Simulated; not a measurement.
# SiN2H5OF (SMILES N[Si](N)(O)F): B2PLYP/cc-pVDZ

Aim: the vertical singlet–triplet gap of SiN2H5OF at B2PLYP/cc-pVDZ, from 2 runs. 

The calculation is run with an electronic-structure code.

122 further runs of the same task are left out: 122 set aside as unsound or not needed. Runs told in other sessions of the task aren't counted.

### 1 The structure to begin with

The species is SiN2H5OF (10 atoms), meant as a singlet with charge 0. SMILES: `N[Si](N)(O)F`. Geometry: relaxed at PBE0-D4/def2-TZVP. This is one conformer, not always the lowest.

Bond lengths: N1–Si2 1.685 Å, Si2–N3 1.695 Å, Si2–O4 1.637 Å, Si2–F5 1.605 Å, N1–H6 1.004 Å, N1–H7 1.005 Å, N3–H8 1.005 Å, N3–H9 1.005 Å, O4–H10 0.958 Å. Some angles: N1–Si2–N3 109.0°, N1–Si2–O4 103.8°, N1–Si2–F5 116.8°, N3–Si2–O4 119.6°, N3–Si2–F5 102.6°, O4–Si2–F5 105.7°, Si2–N1–H6 122.0°, Si2–N1–H7 121.9°, Si2–N3–H8 121.3°, Si2–N3–H9 121.7°.

### 2 The energy at B2PLYP/cc-pVDZ

Contents of in.yaml:

```yaml
crystal:
  periodic: [false, false, false]
  atoms:
    - {symbol: N, position_ang: [-0.415800, 1.495400, -0.024800]}
    - {symbol: Si, position_ang: [0.063400, -0.096400, -0.298300]}
    - {symbol: N, position_ang: [-0.488700, -1.065100, 0.977800]}
    - {symbol: O, position_ang: [1.671000, 0.022600, -0.585100]}
    - {symbol: F, position_ang: [-0.553900, -0.827100, -1.586600]}
    - {symbol: H, position_ang: [-1.328300, 1.723100, 0.327300]}
    - {symbol: H, position_ang: [0.046600, 2.272000, -0.464100]}
    - {symbol: H, position_ang: [-0.741200, -2.027100, 0.831100]}
    - {symbol: H, position_ang: [-0.238900, -0.873700, 1.932500]}
    - {symbol: H, position_ang: [2.068800, -0.674900, -1.106900]}
basis:
  gaussian: {orbitals: cc-pVDZ}
correlation: {frozen_orbitals: {F: 1, H: 0, "N": 1, O: 1, Si: 5}}
accuracy: high
output: {orbitals: {seedname: orbitals}}
hamiltonian: {xc: {name: B2PLYP}}
```

The run is started by

```console
$ dft run in.yaml --threads 1 --pin off --max-ram 3480MiB --events-out events.jsonl --progress --plain --runs-dir runs
```

Log:

```text
Warning: RAYON_NUM_THREADS=1 ignored (pool sized by the plan → 1); use --threads N
Functional definition: B2PLYP
  name "B2PLYP"
  parameter a = 0.53
  parameter c = 0.27
  exchange = (1 - a)*b88_x + a*exact_x
  correlation = (1 - c)*lyp_c + c*(mp2_os + mp2_ss)
2290 factors; integrals over basis functions are off by at most 3.9e-9 eV
mean field evaluation 1: about -15681.4022 eV, gradient 7.0e1 eV
mean field evaluation 2: about -15681.7735 eV, gradient 7.0e1 eV
mean field evaluation 4: about -15690.3499 eV, gradient 2.7e0 eV
mean field evaluation 8: about -15690.4015 eV, gradient 1.9e-1 eV
mean field evaluation 16: about -15690.4016 eV, gradient 1.2e-4 eV
mean field -15690.40159649 eV, -576.6116233347 hartree, gradient 9.7e-9 eV, S^2 0.000000; 0 other end points of the search recorded, 0 dependent functions left out
9 core orbitals not correlated: weight in the atoms' cores, before any rotation towards them, 1.000 or more for the frozen orbitals, at most 0.000 for the correlated occupied ones
reference -15690.40162171 eV, -576.6116242615 hartree; 16, 16 occupied and 74, 74 virtual orbitals, 2290 factors
second order -26.38257091 eV of doubles, -0.00000000 eV of singles
Total energy: -15697.52491585 eV, -576.8734004931 hartree
```

It took 16 s on 1 thread of Arm Neoverse V2, shared host; peak memory 0.37 GiB.

### 3 The triplet

Contents of input.yaml:

```yaml
crystal:
  periodic: [false, false, false]
  atoms:
    - {symbol: N, position_ang: [-0.415800, 1.495400, -0.024800]}
    - {symbol: Si, position_ang: [0.063400, -0.096400, -0.298300]}
    - {symbol: "N", position_ang: [-0.488700, -1.065100, 0.977800]}
    - {symbol: O, position_ang: [1.671000, 0.022600, -0.585100]}
    - {symbol: F, position_ang: [-0.553900, -0.827100, -1.586600]}
    - {symbol: H, position_ang: [-1.328300, 1.723100, 0.327300]}
    - {symbol: H, position_ang: [0.046600, 2.272000, -0.464100]}
    - {symbol: H, position_ang: [-0.741200, -2.027100, 0.831100]}
    - {symbol: H, position_ang: [-0.238900, -0.873700, 1.932500]}
    - {symbol: H, position_ang: [2.068800, -0.674900, -1.106900]}
basis:
  gaussian:
    orbitals: cc-pVDZ
hamiltonian:
  xc: {name: B2PLYP}
accuracy: high
correlation:
  frozen_orbitals: {F: 1, H: 0, "N": 1, O: 1, Si: 5}
magnetization:
  spin_polarized: true
  initial_magnetization: 2
output:
  orbitals: {seedname: orbitals}
```

The run is started by

```console
$ dft run input.yaml --threads 1 --pin off --max-ram 3480MiB --events-out events.jsonl --progress --plain --runs-dir runs
```

Log:

```text
Warning: RAYON_NUM_THREADS=1 ignored (pool sized by the plan → 1); use --threads N
[... 6 set-up lines as earlier in the session ...]
2290 factors; integrals over basis functions are off by at most 3.9e-9 eV
mean field evaluation 1: about -15674.9781 eV, gradient 4.5e1 eV
mean field evaluation 2: about -15675.0362 eV, gradient 4.5e1 eV
mean field evaluation 4: about -15680.6841 eV, gradient 2.2e1 eV
mean field evaluation 8: about -15683.5450 eV, gradient 3.2e-1 eV
mean field evaluation 16: about -15683.5559 eV, gradient 4.6e-3 eV
mean field evaluation 32: about -15683.5559 eV, gradient 5.3e-7 eV
mean field -15683.55587691 eV, -576.3600477805 hartree, gradient 9.3e-8 eV, S^2 2.004123; 2 other end points of the search recorded, 0 dependent functions left out
9 core orbitals not correlated: weight in the atoms' cores, before any rotation towards them, 1.000 or more for the frozen orbitals, at most 0.000 for the correlated occupied ones
reference -15683.55590410 eV, -576.3600487798 hartree; 17, 15 occupied and 73, 75 virtual orbitals, 2290 factors
second order -25.77210231 eV of doubles, -0.00000000 eV of singles
Total energy: -15690.51437173 eV, -576.6157677484 hartree
```

It took 38 s on 1 thread of Arm Neoverse V2, shared host; peak memory 0.62 GiB.

### 4 Results

Level: B2PLYP/cc-pVDZ, 9 core orbitals frozen.

```
                                                         quantity          value
                                            singlet: total energy  -576.87340 Eh
                       singlet: HOMO energy (SCF part's orbitals)       -8.75 eV
                       singlet: LUMO energy (SCF part's orbitals)        2.55 eV
                     singlet: HOMO–LUMO gap (SCF part's orbitals)       11.31 eV
                                            triplet: total energy  -576.61577 Eh
triplet: HOMO energy (SCF part's orbitals) (highest over α and β)       -1.67 eV
                                                    triplet: ⟨S²⟩          2.004
                 vertical energy of the triplet above the singlet       7.011 eV
```

In words: At this shape the triplet lies 7.01 eV (162 kcal/mol) above the singlet.
